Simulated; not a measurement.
# GaSbN: the cost of one run

Computed with an electronic-structure code (DFT PBE+D3(BJ), scalar-relativistic, plane waves, PAW, unless a step's input says otherwise).

The COD entry's cell or inner coordinates are ideal or old and differ from later refinements, so a difference from it is no clean test against experiment.

6 further runs of the same task are left out: 6 set aside as unsound or not needed.

## Step 1: The structure to begin with

It takes space group F-43m (No. 216, cubic). The conventional cell has a = 6.118 Å, b = 6.118 Å, c = 6.118 Å, α = 90.00°, β = 90.00°, γ = 90.00°. Ga (site symmetry -43m) has 4 Sb at 2.65 Å as nearest neighbours. Around Sb (site symmetry -43m) lie 4 Ga at 2.65 Å.

Coordinates:

```cif
data_structure
_symmetry_space_group_name_H-M 'F-43m'
_symmetry_Int_Tables_number 216
_cell_length_a 6.1180
_cell_length_b 6.1180
_cell_length_c 6.1180
_cell_angle_alpha 90.000
_cell_angle_beta 90.000
_cell_angle_gamma 90.000
_cell_volume 229.00
loop_
_atom_site_label
_atom_site_type_symbol
_atom_site_symmetry_multiplicity
_atom_site_Wyckoff_symbol
_atom_site_fract_x
_atom_site_fract_y
_atom_site_fract_z
_atom_site_occupancy
Ga1 Ga 4 a 0.00000 0.00000 0.00000 1
Sb1 Sb 4 c 0.25000 0.25000 0.25000 1
```

Source of the structure: the Crystallography Open Database.

## Step 6: Setting up the map

Atoms count from 1 in the order of the input.

N2 is moved over the surface cell at a fixed height above a rigid substrate; the origin of the map has the adsorbate above Ga4; the height is held at 3.10 Å.

- position of N5 along the first surface vector, from above Ga4: 9 values from 0.000 to 0.889, periodic
- position of N5 along the second surface vector, from above Ga4: 9 values from 0.000 to 0.889, periodic

Nothing else is relaxed. Points are written as (first, second).

The two vectors of the plane (Å): (4.334, 0.000, 0.000); (-2.167, 3.754, 0.000).

(The set-up runs are not shown.)

## Step 7: Point (6/9, 2/9) of the map's two axes

input.yaml reads:

```yaml
crystal:
  lattice:
    - [4.3343814621, 0.0, 0.0]
    - [-2.1671907311, 3.7536844559, 0.0]
    - [0.0, 0.0, 23.2697422777]
  atoms:
    - { symbol: Sb, position: [0.0, 0.0, 0.1718970478] }
    - { symbol: Ga, position: [0.3333333333, 0.6666666667, 0.2099186081] }
    - { symbol: Sb, position: [0.3333333333, 0.6666666667, 0.3308684825] }
    - { symbol: Ga, position: [0.6666666667, 0.3333333333, 0.3639809232] }
    - { symbol: "N", position: [1.3333333333, 0.5555555556, 0.4972011353] }
    - { symbol: "N", position: [1.3333333333, 0.5555555556, 0.5444728234] }
basis:
  ecutwfc: 420
kpoints:
  mp_grid: { grid: [6, 6, 1] }
hamiltonian:
  xc: pbe
  pseudopotentials: { kind: paw, paw: { folder: soft_1 } }
  dispersion: d3bj
scf:
  occupations: { method: gaussian, width: 0.1 }
output:
  forces: true
  eigenvalues: true
efield:
  axis: 3
  dipole_correction: true
  ramp_width: 0.04
```

Launch:

```
$ dft run input.yaml --threads 1 --pin off --max-ram 3072MiB --backend cpu --events-out ev --progress --plain --runs-dir out
```

Q: Estimate wall time and peak memory on 1 thread of Arm Neoverse V2, shared host.

About 34 s, with a peak of 0.58 GiB.
